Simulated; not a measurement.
# HfSiMo: the cost of one run

Program: an electronic-structure code. Level of theory: DFT PBE, scalar-relativistic, plane waves, PAW. These are calculated values, not measurements.

### Step 1. The starting structure

The structure is orthorhombic, space group Cmcm (No. 63). Conventional cell: a = 5.869 Å, b = 5.414 Å, c = 7.142 Å, α = 90.00°, β = 90.00°, γ = 90.00°. Hf (site symmetry 2/m) is surrounded by 2 Mo at 2.65 Å and 4 Si at 2.71 to 2.93 Å. Si (site symmetry 2/m) is surrounded by 2 Mo at 1.94 Å and 2 Hf at 2.71 Å. Mo (site symmetry m2m) has 2 Si at 1.94 Å as nearest neighbours.

Coordinates:

```xyz
6
Lattice="2.9344 -2.7071 0.0000 2.9344 2.7071 0.0000 0.0000 0.0000 7.1424" Properties=species:S:1:pos:R:3 pbc="T T T"
Hf    2.9344    0.0000    0.0000
Hf    2.9344    0.0000    3.5712
Si    0.0000    0.0000    0.0000
Si    0.0000    0.0000    3.5712
Mo    2.9344    1.9565    1.7856
Mo    2.9344   -1.9565    5.3568
```

The cell is invented: random cell by space group and Wyckoff sites (Cmcm, No. 63). The dimensions are guesses.

### Step 2. The guess as it stands, on a coarse mesh

input.yaml reads:

```yaml
crystal:
  lattice:
    - [2.93439113, -2.70711001, 0.0]
    - [2.93439113, 2.70711001, 0.0]
    - [0.0, 0.0, 7.14236723]
  atoms:
    - { symbol: Hf, position: [0.5, 0.5, 0.0] }
    - { symbol: Hf, position: [0.5, 0.5, 0.5] }
    - { symbol: Si, position: [0.0, 0.0, 0.0] }
    - { symbol: Si, position: [0.0, 0.0, 0.5] }
    - { symbol: Mo, position: [0.13863243, 0.86136757, 0.25] }
    - { symbol: Mo, position: [0.86136757, 0.13863243, 0.75] }
basis:
  ecutwfc: 420
kpoints:
  mp_grid: { grid: [4, 4, 4] }
hamiltonian:
  xc: pbe
scf:
  occupations: { method: gaussian, width: 0.1 }
  lower_state_search: "off"
output:
  forces: true
  stress: true
  eigenvalues: true
```

Launch:

```
> dft run input.yaml --threads 1 --pin off --max-ram 2560MiB --backend cpu --events-out ev --progress --plain --runs-dir out
```

What time and memory should one allow on 1 thread of Intel Xeon at 2.70GHz, shared host?

About 7.9 s, with a peak of 0.46 GiB.
